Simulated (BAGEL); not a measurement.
# Si2H4SCl (SMILES [SiH2]S[SiH2]Cl) at UHF/STO-3G (density fitting with qzvpp-jkfit)

Aim: the vertical ionisation energy of Si2H4SCl at UHF/STO-3G (density fitting with qzvpp-jkfit), from 2 runs. 

Program for the calculation: BAGEL 1.2.2.

## Step 1: Starting point

Si2H4SCl: 8 atoms, total charge 0, spin state doublet. SMILES: `[SiH2]S[SiH2]Cl`. The shape is that of a PBE0-D4/def2-TZVP optimisation. This is one conformer, not always the lowest.

Bond lengths: Si1–S2 2.139 Å, S2–Si3 2.122 Å, Si3–Cl4 2.053 Å, Si1–H5 1.491 Å, Si1–H6 1.489 Å, Si3–H7 1.479 Å, Si3–H8 1.478 Å. Angles: Si1–S2–Si3 98.4°, S2–Si3–Cl4 111.9°, S2–Si1–H5 109.8°, S2–Si1–H6 106.4°, S2–Si3–H7 111.0°, S2–Si3–H8 106.5°, Cl4–Si3–H7 106.7°, Cl4–Si3–H8 108.7°, H5–Si1–H6 111.1°, H7–Si3–H8 112.1°.

## Step 2: A single-point energy at UHF/STO-3G (density fitting with qzvpp-jkfit)

File input.json:

```json
{ "bagel" : [

{
  "title" : "molecule",
  "basis" : "sto-3g",
  "df_basis" : "qzvpp-jkfit",
  "angstrom" : true,
  "geometry" : [
    { "atom" : "Si", "xyz" : [      -0.830000,       1.647200,       0.145600 ] },
    { "atom" : "S", "xyz" : [       0.976900,       0.723000,       0.822600 ] },
    { "atom" : "Si", "xyz" : [       0.614000,      -1.237900,       0.096600 ] },
    { "atom" : "Cl", "xyz" : [      -1.107300,      -2.038700,       0.879200 ] },
    { "atom" : "H", "xyz" : [      -1.242500,       1.052400,      -1.158400 ] },
    { "atom" : "H", "xyz" : [      -0.531700,       3.098400,       0.001500 ] },
    { "atom" : "H", "xyz" : [       0.452700,      -1.236900,      -1.373300 ] },
    { "atom" : "H", "xyz" : [       1.760100,      -2.064600,       0.530300 ] }
  ]
},

{
  "title" : "uhf",
  "nopen" : 1
},

{
  "title" : "print",
  "file" : "orbitals.molden",
  "orbitals" : true
}

]}
```

Started as:

```sh
$ BAGEL_NUM_THREADS=1 BAGEL input.json > input.out
```

Output:

```text
* using 1 threads per process

  ===============================================================
  ===============================================================

  *** Geometry ***

  { "atom" : "Si", "xyz" : [     -1.568473,      3.112757,      0.275144 ] },
  { "atom" : "S", "xyz" : [      1.846073,      1.366272,      1.554489 ] },
  { "atom" : "Si", "xyz" : [      1.160292,     -2.339292,      0.182548 ] },
  { "atom" : "Cl", "xyz" : [     -2.092494,     -3.852585,      1.661447 ] },
  { "atom" : "H", "xyz" : [     -2.347985,      1.988748,     -2.189059 ] },
  { "atom" : "H", "xyz" : [     -1.004767,      5.855127,      0.002835 ] },
  { "atom" : "H", "xyz" : [      0.855479,     -2.337402,     -2.595161 ] },
  { "atom" : "H", "xyz" : [      3.326107,     -3.901529,      1.002122 ] },

  Number of auxiliary basis functions:      584

  Since a DF basis is specified, we compute 2- and 3-index integrals:
    o Being stored without compression. Storage requirement is 0.007 GB

  Number of basis functions:       40
  Number of electrons      :       65

    * METHOD: MOLECULE                             0.28

  *** Open-shell HF ***

  === Nuclear Repulsion ===
   330.2332771676

      * DIIS with orbital gradients will be used.

  === UHF iteration (sto-3g) ===
      0      -1421.26634522          0.01815860           0.10
      1      -1421.33869796          0.00436315           0.10
      2      -1421.34407427          0.00143897           0.10
      3      -1421.34487175          0.00057608           0.10
      4      -1421.34521321          0.00013118           0.10
      5      -1421.34527544          0.00003273           0.10
      6      -1421.34528673          0.00001438           0.10
      7      -1421.34529021          0.00000646           0.10
      8      -1421.34529084          0.00000147           0.09
      9      -1421.34529085          0.00000034           0.09
     10      -1421.34529085          0.00000017           0.09
     11      -1421.34529085          0.00000006           0.09
     12      -1421.34529085          0.00000002           0.10
     13      -1421.34529085          0.00000001           0.10
    * SCF iteration converged.

    * S^2 (UHF) is 0.7524

    * Permanent dipole moment:
           (   -0.326519,    -0.477695,     0.482796) a.u.

    * METHOD: UHF                                  1.49

    * METHOD: PRINT                                0.00

  ===============================================================
```

Run time: 1.9 s. Hardware: 1 thread of Arm Neoverse V1, shared host.

## Step 3: The singlet cation at the same level

File input.json:

```json
{ "bagel": [

{
  "title": "molecule",
  "basis": "sto-3g",
  "df_basis": "qzvpp-jkfit",
  "angstrom": "true",
  "geometry": [
    { "atom": "Si", "xyz": [   -0.830000,    1.647200,    0.145600 ] },
    { "atom": "S", "xyz": [    0.976900,    0.723000,    0.822600 ] },
    { "atom": "Si", "xyz": [    0.614000,   -1.237900,    0.096600 ] },
    { "atom": "Cl", "xyz": [   -1.107300,   -2.038700,    0.879200 ] },
    { "atom": "H", "xyz": [   -1.242500,    1.052400,   -1.158400 ] },
    { "atom": "H", "xyz": [   -0.531700,    3.098400,    0.001500 ] },
    { "atom": "H", "xyz": [    0.452700,   -1.236900,   -1.373300 ] },
    { "atom": "H", "xyz": [    1.760100,   -2.064600,    0.530300 ] }
  ]
},
{
  "title": "hf",
  "charge": 1
},
{
  "title": "print",
  "file": "orbitals.molden",
  "orbitals": "true"
}

]}
```

Started as:

```sh
$ BAGEL_NUM_THREADS=1 BAGEL input.json > input.out
```

Output:

```text
* using 1 threads per process

  ===============================================================
  ===============================================================

  *** Geometry ***

  { "atom" : "Si", "xyz" : [     -1.568473,      3.112757,      0.275144 ] },
  { "atom" : "S", "xyz" : [      1.846073,      1.366272,      1.554489 ] },
  { "atom" : "Si", "xyz" : [      1.160292,     -2.339292,      0.182548 ] },
  { "atom" : "Cl", "xyz" : [     -2.092494,     -3.852585,      1.661447 ] },
  { "atom" : "H", "xyz" : [     -2.347985,      1.988748,     -2.189059 ] },
  { "atom" : "H", "xyz" : [     -1.004767,      5.855127,      0.002835 ] },
  { "atom" : "H", "xyz" : [      0.855479,     -2.337402,     -2.595161 ] },
  { "atom" : "H", "xyz" : [      3.326107,     -3.901529,      1.002122 ] },

  Number of auxiliary basis functions:      584

  Since a DF basis is specified, we compute 2- and 3-index integrals:
    o Being stored without compression. Storage requirement is 0.007 GB

  Number of basis functions:       40
  Number of electrons      :       65

    * METHOD: MOLECULE                             0.28

  *** RHF ***

  === Nuclear Repulsion ===
   330.2332771676

      * DIIS with orbital gradients will be used.

  === RHF iteration (sto-3g) ===
      0      -1421.02187910          0.01195225           0.05
      1      -1421.12118960          0.00539785           0.05
      2      -1421.13916874          0.00116827           0.05
      3      -1421.14040495          0.00036772           0.05
      4      -1421.14063512          0.00014830           0.05
      5      -1421.14068442          0.00005366           0.05
      6      -1421.14069167          0.00001047           0.05
      7      -1421.14069194          0.00000480           0.05
      8      -1421.14069200          0.00000207           0.05
      9      -1421.14069201          0.00000111           0.05
     10      -1421.14069201          0.00000030           0.05
     11      -1421.14069201          0.00000011           0.05
     12      -1421.14069201          0.00000004           0.05
     13      -1421.14069201          0.00000001           0.05
     14      -1421.14069201          0.00000000           0.05
    * SCF iteration converged.

    * Permanent dipole moment:
           (    0.215952,    -2.762699,     0.791613) a.u.

    * METHOD: HF                                   0.84

    * METHOD: PRINT                                0.00

  ===============================================================
```

Wall time 1.2 s (1 thread of Arm Neoverse V1, shared host).

## Step 4: Results

At UHF/STO-3G (density fitting with qzvpp-jkfit):

```
                                          quantity           value
                    doublet Si2H4SCl: total energy  -1421.34529 Eh
                   doublet Si2H4SCl: dipole moment          1.92 D
                            doublet Si2H4SCl: ⟨S²⟩           0.752
                      singlet cation: total energy  -1421.14069 Eh
                       singlet cation: HOMO energy       -14.27 eV
                       singlet cation: LUMO energy        -4.53 eV
                     singlet cation: HOMO–LUMO gap         9.74 eV
vertical ionisation energy (to the singlet cation)        5.567 eV
```

Removing an electron at fixed nuclei costs 5.57 eV (537 kJ/mol). Only the singlet of the ionised species was computed; a triplet could lie lower. In a minimal basis such a difference can be off by several eV, whatever the method.
